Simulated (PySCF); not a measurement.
# C₃H₆ClFSi: core binding energies at several levels of theory, part 2 of 4

PySCF 2.14.0. Atoms count from 0.

## 5. Core holes by ΔSCF: PBE0, X2C

The job: settings as JSON, then the geometry in Å.

```
{"job": {"kind": "xps", "xc": "PBE0"}, "charge": 0, "multiplicity": 1}
F      1.469760     0.227050     2.274257
Si     1.044103    -0.161546     0.754996
C      0.322639     1.156485    -0.372104
C     -0.679555     0.062568    -0.831606
C     -0.685177    -0.842817     0.425356
Cl    -1.008655    -2.567906     0.156376
H      2.143968    -0.981638     0.181959
H      0.925826     1.621362    -1.163370
H     -0.181498     1.950636     0.200901
H     -0.266950    -0.507548    -1.679573
H     -1.674364     0.425837    -1.133040
H     -1.414111    -0.474317     1.163554
```

Method: delta-SCF UKS PBE0, pcX-2 on the ionised atom, pcseg-1 elsewhere, spin-free X2C.

Log:

```text
ground state, core basis on atom 0 (F), 153 functions
  cycle   1  E = -968.86540060  |g| = 5.93e-01
  cycle   2  E = -968.79449936  |g| = 9.33e-01
  cycle   3  E = -968.92864077  |g| = 8.05e-02
  cycle   4  E = -968.92998989  |g| = 2.96e-02
  cycle   5  E = -968.93019156  |g| = 7.85e-03
  cycle   6  E = -968.93020840  |g| = 1.54e-03
  cycle   7  E = -968.93020971  |g| = 4.60e-04
  E(ground) = -968.92990353 Eh
hole in F 1s of atom 0
  cycle   1  E = -942.60924855  |g| = 2.60e+00
  cycle   2  E = -942.70486174  |g| = 2.00e+00
  cycle   3  E = -943.49279998  |g| = 2.72e-01
  cycle   4  E = -943.50350843  |g| = 1.74e-01
  cycle   5  E = -943.52044219  |g| = 2.49e-02
  cycle   6  E = -943.52072139  |g| = 1.02e-02
  cycle   7  E = -943.52077946  |g| = 2.02e-03
  cycle   8  E = -943.52078268  |g| = 6.94e-04
  cycle   9  E = -943.52078280  |g| = 1.65e-04
  E(ion) = -943.52010408 Eh   <S^2> = 0.7551   hole on atom = 1.000   binding energy = 691.436 eV
ground state, core basis on atom 1 (Si), 164 functions
  cycle   1  E = -968.95335921  |g| = 2.26e-01
  cycle   2  E = -968.95198515  |g| = 1.32e-01
  cycle   3  E = -968.95324847  |g| = 9.45e-02
  cycle   4  E = -968.95468714  |g| = 7.90e-03
  cycle   5  E = -968.95469601  |g| = 1.83e-03
  cycle   6  E = -968.95469779  |g| = 2.95e-04
  E(ground) = -968.95478487 Eh
hole in Si 1s of atom 1
  cycle   1  E = -900.05438657  |g| = 4.39e+00
  cycle   2  E = -900.35555184  |g| = 1.97e+00
  cycle   3  E = -900.88358864  |g| = 6.98e-01
  cycle   4  E = -901.10002211  |g| = 2.72e-01
  cycle   5  E = -901.12296956  |g| = 1.12e-01
  cycle   6  E = -901.12800889  |g| = 1.45e-02
  cycle   7  E = -901.12808869  |g| = 7.00e-03
  cycle   8  E = -901.12811439  |g| = 1.29e-03
  cycle   9  E = -901.12811542  |g| = 3.97e-04
  E(ion) = -901.12817983 Eh   <S^2> = 0.7519   hole on atom = 1.000   binding energy = 1845.656 eV
hole in Si 2p of atom 1
  cycle   1  E = -964.66763085  |g| = 1.23e+00
  cycle   2  E = -964.64458825  |g| = 1.01e+00
  cycle   3  E = -964.96228647  |g| = 2.52e-01
  cycle   4  E = -964.98911265  |g| = 8.99e-02
  cycle   5  E = -964.99117505  |g| = 3.82e-02
  cycle   6  E = -964.99182489  |g| = 6.08e-03
  cycle   7  E = -964.99184402  |g| = 1.49e-03
  cycle   8  E = -964.99184551  |g| = 5.55e-04
  cycle   9  E = -964.99184503  |g| = 2.00e-04
  E(ion) = -964.99190027 Eh   <S^2> = 0.7519   hole on atom = 1.002   binding energy = 107.836 eV
  2p3/2 = 107.576 eV   2p1/2 = 108.195 eV
ground state, core basis on atom 2 (C), 153 functions
  cycle   1  E = -968.87878747  |g| = 6.08e-02
  cycle   2  E = -968.87876723  |g| = 2.50e-02
  cycle   3  E = -968.87879130  |g| = 2.34e-02
  cycle   4  E = -968.87890627  |g| = 2.99e-03
  cycle   5  E = -968.87890945  |g| = 4.56e-04
  E(ground) = -968.87925770 Eh
hole in C 1s of atom 2
  cycle   1  E = -957.64540808  |g| = 1.52e+00
  cycle   2  E = -957.15906927  |g| = 1.70e+00
  cycle   3  E = -958.18224092  |g| = 2.74e-01
  cycle   4  E = -958.21040793  |g| = 1.05e-01
  cycle   5  E = -958.21416679  |g| = 3.70e-02
  cycle   6  E = -958.21462432  |g| = 7.48e-03
  cycle   7  E = -958.21465666  |g| = 2.15e-03
  cycle   8  E = -958.21466139  |g| = 1.31e-03
  cycle   9  E = -958.21466399  |g| = 5.81e-04
  cycle  10  E = -958.21466402  |g| = 1.28e-04
  E(ion) = -958.21495708 Eh   <S^2> = 0.7640   hole on atom = 1.000   binding energy = 290.190 eV
ground state, core basis on atom 3 (C), 153 functions
  cycle   1  E = -968.87918691  |g| = 5.93e-02
  cycle   2  E = -968.87916899  |g| = 1.92e-02
  cycle   3  E = -968.87917410  |g| = 1.84e-02
  cycle   4  E = -968.87925544  |g| = 1.74e-03
  cycle   5  E = -968.87925648  |g| = 2.81e-04
  E(ground) = -968.87946945 Eh
hole in C 1s of atom 3
  cycle   1  E = -957.62498956  |g| = 1.52e+00
  cycle   2  E = -957.02009309  |g| = 1.79e+00
  cycle   3  E = -958.14837139  |g| = 3.02e-01
  cycle   4  E = -958.18133484  |g| = 1.30e-01
  cycle   5  E = -958.18867862  |g| = 4.12e-02
  cycle   6  E = -958.18938924  |g| = 7.44e-03
  cycle   7  E = -958.18941708  |g| = 3.02e-03
  cycle   8  E = -958.18942273  |g| = 1.65e-03
  cycle   9  E = -958.18942391  |g| = 5.37e-04
  cycle  10  E = -958.18942634  |g| = 1.12e-04
  E(ion) = -958.18967807 Eh   <S^2> = 0.7647   hole on atom = 1.000   binding energy = 290.884 eV
ground state, core basis on atom 4 (C), 153 functions
  cycle   1  E = -968.88113801  |g| = 6.03e-02
  cycle   2  E = -968.88107255  |g| = 2.63e-02
  cycle   3  E = -968.88110907  |g| = 2.33e-02
  cycle   4  E = -968.88123951  |g| = 2.15e-03
  cycle   5  E = -968.88123980  |g| = 3.04e-04
  E(ground) = -968.88139671 Eh
hole in C 1s of atom 4
  cycle   1  E = -957.59864891  |g| = 1.52e+00
  cycle   2  E = -956.71513218  |g| = 1.98e+00
  cycle   3  E = -958.11822724  |g| = 3.56e-01
  cycle   4  E = -958.16838730  |g| = 1.34e-01
  cycle   5  E = -958.17618325  |g| = 4.64e-02
  cycle   6  E = -958.17690551  |g| = 1.07e-02
  cycle   7  E = -958.17696416  |g| = 2.69e-03
  cycle   8  E = -958.17697370  |g| = 1.56e-03
  cycle   9  E = -958.17697590  |g| = 6.05e-04
  cycle  10  E = -958.17697571  |g| = 2.00e-04
  E(ion) = -958.17709981 Eh   <S^2> = 0.7687   hole on atom = 1.000   binding energy = 291.279 eV
ground state, core basis on atom 5 (Cl), 164 functions
  cycle   1  E = -969.06293149  |g| = 3.26e-01
  cycle   2  E = -969.06294629  |g| = 4.59e-02
  cycle   3  E = -969.06274079  |g| = 4.74e-02
  cycle   4  E = -969.06322106  |g| = 9.33e-03
  cycle   5  E = -969.06324234  |g| = 1.51e-03
  cycle   6  E = -969.06324246  |g| = 3.73e-04
  E(ground) = -969.06349150 Eh
hole in Cl 1s of atom 5
  cycle   1  E = -863.97954557  |g| = 5.51e+00
  cycle   2  E = -864.48579604  |g| = 2.07e+00
  cycle   3  E = -864.98396405  |g| = 7.27e-01
  cycle   4  E = -865.19486385  |g| = 2.42e-01
  cycle   5  E = -865.22361218  |g| = 8.55e-02
  cycle   6  E = -865.22705296  |g| = 1.35e-02
  cycle   7  E = -865.22711325  |g| = 7.87e-03
  cycle   8  E = -865.22713605  |g| = 1.33e-03
  cycle   9  E = -865.22713595  |g| = 4.03e-04
  E(ion) = -865.22747135 Eh   <S^2> = 0.7513   hole on atom = 1.000   binding energy = 2825.522 eV
hole in Cl 2p of atom 5
  cycle   1  E = -961.02985389  |g| = 1.65e+00
  cycle   2  E = -961.07836303  |g| = 1.18e+00
  cycle   3  E = -961.45430998  |g| = 2.59e-01
  cycle   4  E = -961.48572332  |g| = 1.10e-01
  cycle   5  E = -961.49170049  |g| = 2.84e-02
  cycle   6  E = -961.49207790  |g| = 6.64e-03
  cycle   7  E = -961.49209743  |g| = 1.80e-03
  cycle   8  E = -961.49209936  |g| = 7.20e-04
  cycle   9  E = -961.49209918  |g| = 2.47e-04
  E(ion) = -961.49239844 Eh   <S^2> = 0.7533   hole on atom = 1.001   binding energy = 206.020 eV
  2p3/2 = 205.314 eV   2p1/2 = 206.967 eV
```

Run time: 1.7 min. Hardware: 1 thread of Arm Neoverse N1, shared host; peak memory 0.81 GiB.

The holes in one table. −ε is the ground-state orbital energy:

```csv
hole,stands for,environment,ΔSCF (eV; 2p as the shell's mean),−ε (eV),⟨S²⟩
F1s on F0,F0,fluorine bonded to Si,691.44,674.4,0.755
Si1s on Si1,Si1,"silicon bonded to 2 C, F, H, in a 4-membered ring",1845.66,1807.8,0.752
Si2p on Si1,Si1,"silicon bonded to 2 C, F, H, in a 4-membered ring",107.78,100.6,0.752
C1s on C2,C2,sp3 CH2 bonded to Si,290.19,278.7,0.764
C1s on C3,C3,sp3 CH2 in a ring,290.88,279.3,0.765
C1s on C4,C4,sp3 CH bonded to Cl and Si,291.28,280.0,0.769
Cl1s on Cl5,Cl5,chlorine bonded to C,2825.52,2777.0,0.751
Cl2p on Cl5,Cl5,chlorine bonded to C,205.86,197.4,0.753
```

With the spin-orbit splitting: Si1 2p3/2 107.58, 2p1/2 108.20 eV; Cl5 2p3/2 205.31, 2p1/2 206.97 eV. The table gives each 2p level as the mean over the whole 2p shell (two parts 2p3/2, one part 2p1/2), which differs a little from the single hole in the log.

## 6. Core holes by ΔSCF: PBE, X2C

Same as in step 5 but for these lines:

```diff
@@ -1,2 +1,2 @@
-{"job": {"kind": "xps", "xc": "PBE0"}, "charge": 0, "multiplicity": 1}
+{"job": {"kind": "xps", "xc": "PBE"}, "charge": 0, "multiplicity": 1}
 F      1.469760     0.227050     2.274257
```

Level: delta-SCF UKS PBE, pcX-2 on the ionised atom, pcseg-1 elsewhere, spin-free X2C.

Log:

```text
ground state, core basis on atom 0 (F), 153 functions
  cycle   1  E = -968.76023890  |g| = 6.95e-01
  cycle   2  E = -968.50919493  |g| = 1.42e+00
  cycle   3  E = -968.84842249  |g| = 1.73e-01
  cycle   4  E = -968.85474028  |g| = 5.88e-02
  cycle   5  E = -968.85544425  |g| = 2.07e-02
  cycle   6  E = -968.85556292  |g| = 6.05e-03
  cycle   7  E = -968.85557262  |g| = 2.11e-03
  cycle   8  E = -968.85557372  |g| = 5.08e-04
  cycle   9  E = -968.85557452  |g| = 1.02e-04
  E(ground) = -968.85514900 Eh
hole in F 1s of atom 0
  cycle   1  E = -942.54002313  |g| = 2.62e+00
  cycle   2  E = -941.84712815  |g| = 2.49e+00
  cycle   3  E = -943.26452298  |g| = 5.65e-01
  cycle   4  E = -943.34117212  |g| = 4.19e-01
  cycle   5  E = -943.45283730  |g| = 8.27e-02
  cycle   6  E = -943.45446479  |g| = 6.14e-02
  cycle   7  E = -943.45655655  |g| = 8.26e-03
  cycle   8  E = -943.45658833  |g| = 3.49e-03
  cycle   9  E = -943.45659271  |g| = 5.61e-04
  cycle  10  E = -943.45659257  |g| = 2.16e-04
  E(ion) = -943.45567513 Eh   <S^2> = 0.7541   hole on atom = 1.000   binding energy = 691.155 eV
ground state, core basis on atom 1 (Si), 164 functions
  cycle   1  E = -968.87947844  |g| = 2.82e-01
  cycle   2  E = -968.87584698  |g| = 1.78e-01
  cycle   3  E = -968.87511915  |g| = 1.86e-01
  cycle   4  E = -968.88084978  |g| = 2.03e-02
  cycle   5  E = -968.88091996  |g| = 5.69e-03
  cycle   6  E = -968.88093289  |g| = 1.33e-03
  cycle   7  E = -968.88093070  |g| = 3.26e-04
  E(ground) = -968.88104655 Eh
hole in Si 1s of atom 1
  cycle   1  E = -900.01761561  |g| = 4.42e+00
  cycle   2  E = -897.03607797  |g| = 3.14e+00
  cycle   3  E = -895.25705524  |g| = 2.67e+00
  cycle   4  E = -900.52054713  |g| = 1.18e+00
  cycle   5  E = -900.88416480  |g| = 7.58e-01
  cycle   6  E = -901.09261105  |g| = 1.25e-01
  cycle   7  E = -901.09612121  |g| = 9.39e-02
  cycle   8  E = -901.10094054  |g| = 1.54e-02
  cycle   9  E = -901.10103082  |g| = 5.04e-03
  cycle  10  E = -901.10104385  |g| = 1.65e-03
  cycle  11  E = -901.10104535  |g| = 2.72e-04
  E(ion) = -901.10113242 Eh   <S^2> = 0.7515   hole on atom = 1.000   binding energy = 1844.385 eV
hole in Si 2p of atom 1
  cycle   1  E = -964.60620793  |g| = 1.24e+00
  cycle   2  E = -962.49964134  |g| = 2.07e+00
  cycle   3  E = -964.64807032  |g| = 6.41e-01
  cycle   4  E = -964.92125083  |g| = 1.75e-01
  cycle   5  E = -964.91974941  |g| = 1.92e-01
  cycle   6  E = -964.93325166  |g| = 3.12e-02
  cycle   7  E = -964.93355405  |g| = 1.63e-02
  cycle   8  E = -964.93369179  |g| = 4.11e-03
  cycle   9  E = -964.93370115  |g| = 1.43e-03
  cycle  10  E = -964.93370077  |g| = 5.63e-04
  cycle  11  E = -964.93370129  |g| = 1.09e-04
  E(ion) = -964.93377882 Eh   <S^2> = 0.7513   hole on atom = 1.002   binding energy = 107.411 eV
  2p3/2 = 107.139 eV   2p1/2 = 107.767 eV
ground state, core basis on atom 2 (C), 153 functions
  cycle   1  E = -968.80415134  |g| = 7.65e-02
  cycle   2  E = -968.80391061  |g| = 4.42e-02
  cycle   3  E = -968.80394694  |g| = 4.53e-02
  cycle   4  E = -968.80435298  |g| = 9.13e-03
  cycle   5  E = -968.80437454  |g| = 1.39e-03
  cycle   6  E = -968.80437322  |g| = 5.03e-04
  cycle   7  E = -968.80437295  |g| = 8.22e-05
  E(ground) = -968.80485556 Eh
hole in C 1s of atom 2
  cycle   1  E = -957.58384333  |g| = 1.53e+00
  cycle   2  E = -955.96851371  |g| = 2.36e+00
  cycle   3  E = -958.05508909  |g| = 4.23e-01
  cycle   4  E = -958.09796858  |g| = 3.34e-01
  cycle   5  E = -958.14909701  |g| = 1.15e-01
  cycle   6  E = -958.15397305  |g| = 3.64e-02
  cycle   7  E = -958.15454287  |g| = 7.05e-03
  cycle   8  E = -958.15456195  |g| = 3.27e-03
  cycle   9  E = -958.15456649  |g| = 7.59e-04
  cycle  10  E = -958.15456631  |g| = 4.88e-04
  E(ion) = -958.15497935 Eh   <S^2> = 0.7613   hole on atom = 1.000   binding energy = 289.798 eV
ground state, core basis on atom 3 (C), 153 functions
  cycle   1  E = -968.80444741  |g| = 7.34e-02
  cycle   2  E = -968.80432464  |g| = 2.95e-02
  cycle   3  E = -968.80419067  |g| = 3.71e-02
  cycle   4  E = -968.80452819  |g| = 4.59e-03
  cycle   5  E = -968.80453153  |g| = 8.93e-04
  cycle   6  E = -968.80453284  |g| = 2.23e-04
  E(ground) = -968.80481489 Eh
hole in C 1s of atom 3
  cycle   1  E = -957.56381252  |g| = 1.53e+00
  cycle   2  E = -956.02170019  |g| = 2.35e+00
  cycle   3  E = -958.02591569  |g| = 4.55e-01
  cycle   4  E = -958.05571487  |g| = 3.91e-01
  cycle   5  E = -958.12585855  |g| = 9.32e-02
  cycle   6  E = -958.12922639  |g| = 2.81e-02
  cycle   7  E = -958.12953812  |g| = 9.53e-03
  cycle   8  E = -958.12957238  |g| = 2.81e-03
  cycle   9  E = -958.12957788  |g| = 5.23e-04
  cycle  10  E = -958.12957854  |g| = 2.58e-04
  E(ion) = -958.12991065 Eh   <S^2> = 0.7618   hole on atom = 1.000   binding energy = 290.479 eV
ground state, core basis on atom 4 (C), 153 functions
  cycle   1  E = -968.80593644  |g| = 7.42e-02
  cycle   2  E = -968.80563326  |g| = 4.17e-02
  cycle   3  E = -968.80549691  |g| = 4.82e-02
  cycle   4  E = -968.80605345  |g| = 5.47e-03
  cycle   5  E = -968.80606263  |g| = 8.99e-04
  cycle   6  E = -968.80606314  |g| = 2.31e-04
  E(ground) = -968.80624574 Eh
hole in C 1s of atom 4
  cycle   1  E = -957.53919160  |g| = 1.54e+00
  cycle   2  E = -955.66423097  |g| = 2.50e+00
  cycle   3  E = -958.01683891  |g| = 4.76e-01
  cycle   4  E = -958.07402469  |g| = 3.39e-01
  cycle   5  E = -958.11192697  |g| = 1.30e-01
  cycle   6  E = -958.11798281  |g| = 2.65e-02
  cycle   7  E = -958.11832471  |g| = 6.19e-03
  cycle   8  E = -958.11834293  |g| = 2.79e-03
  cycle   9  E = -958.11834578  |g| = 7.47e-04
  cycle  10  E = -958.11834763  |g| = 3.47e-04
  E(ion) = -958.11848153 Eh   <S^2> = 0.7644   hole on atom = 1.000   binding energy = 290.829 eV
ground state, core basis on atom 5 (Cl), 164 functions
  cycle   1  E = -968.99047102  |g| = 4.15e-01
  cycle   2  E = -968.99030652  |g| = 6.61e-02
  cycle   3  E = -968.98918939  |g| = 8.67e-02
  cycle   4  E = -968.99076358  |g| = 2.26e-02
  cycle   5  E = -968.99088663  |g| = 4.59e-03
  cycle   6  E = -968.99089105  |g| = 1.40e-03
  cycle   7  E = -968.99089128  |g| = 1.77e-04
  E(ground) = -968.99126761 Eh
hole in Cl 1s of atom 5
  cycle   1  E = -863.95278993  |g| = 5.56e+00
  cycle   2  E = -862.98069194  |g| = 2.71e+00
  cycle   3  E = -854.04235608  |g| = 3.34e+00
  cycle   4  E = -865.13984296  |g| = 3.56e-01
  cycle   5  E = -865.06982625  |g| = 5.36e-01
  cycle   6  E = -865.20783800  |g| = 5.87e-02
  cycle   7  E = -865.20897737  |g| = 3.86e-02
  cycle   8  E = -865.20960546  |g| = 1.19e-02
  cycle   9  E = -865.20965477  |g| = 4.83e-03
  cycle  10  E = -865.20966456  |g| = 1.37e-03
  cycle  11  E = -865.20966457  |g| = 2.36e-04
  E(ion) = -865.21013838 Eh   <S^2> = 0.7510   hole on atom = 1.000   binding energy = 2824.028 eV
hole in Cl 2p of atom 5
  cycle   1  E = -960.96995127  |g| = 1.67e+00
  cycle   2  E = -959.62718365  |g| = 1.87e+00
  cycle   3  E = -960.93463933  |g| = 9.30e-01
  cycle   4  E = -961.41355178  |g| = 1.88e-01
  cycle   5  E = -961.42494064  |g| = 1.49e-01
  cycle   6  E = -961.43445496  |g| = 5.01e-02
  cycle   7  E = -961.43555132  |g| = 1.44e-02
  cycle   8  E = -961.43563801  |g| = 4.80e-03
  cycle   9  E = -961.43564631  |g| = 1.52e-03
  cycle  10  E = -961.43564750  |g| = 2.22e-04
  E(ion) = -961.43607475 Eh   <S^2> = 0.7519   hole on atom = 1.001   binding energy = 205.587 eV
  2p3/2 = 204.836 eV   2p1/2 = 206.507 eV
```

It took 53 s on 1 thread of Arm Neoverse N1, shared host; peak memory 0.68 GiB.

Binding energies by hole, beside the orbital energy of the ground state; the difference holds orbital relaxation and, for a density functional, its self-interaction error:

```
       hole  stands for                                        environment  ΔSCF (eV; 2p as the shell's mean)  −ε (eV)   ⟨S²⟩
  F1s on F0          F0                              fluorine bonded to Si                             691.15    660.4  0.754
Si1s on Si1         Si1  silicon bonded to 2 C, F, H, in a 4-membered ring                            1844.39   1784.6  0.751
Si2p on Si1         Si1  silicon bonded to 2 C, F, H, in a 4-membered ring                             107.35     95.0  0.751
  C1s on C2          C2                               sp3 CH2 bonded to Si                             289.80    269.4  0.761
  C1s on C3          C3                                  sp3 CH2 in a ring                             290.48    270.0  0.762
  C1s on C4          C4                         sp3 CH bonded to Cl and Si                             290.83    270.7  0.764
Cl1s on Cl5         Cl5                               chlorine bonded to C                            2824.03   2748.3  0.751
Cl2p on Cl5         Cl5                               chlorine bonded to C                             205.39    190.0  0.752
```

With the spin-orbit splitting: Si1 2p3/2 107.14, 2p1/2 107.77 eV; Cl5 2p3/2 204.84, 2p1/2 206.51 eV. The table gives each 2p level as the mean over the whole 2p shell (two parts 2p3/2, one part 2p1/2), which differs a little from the single hole in the log.

(Part 2 of 4 ends here.)
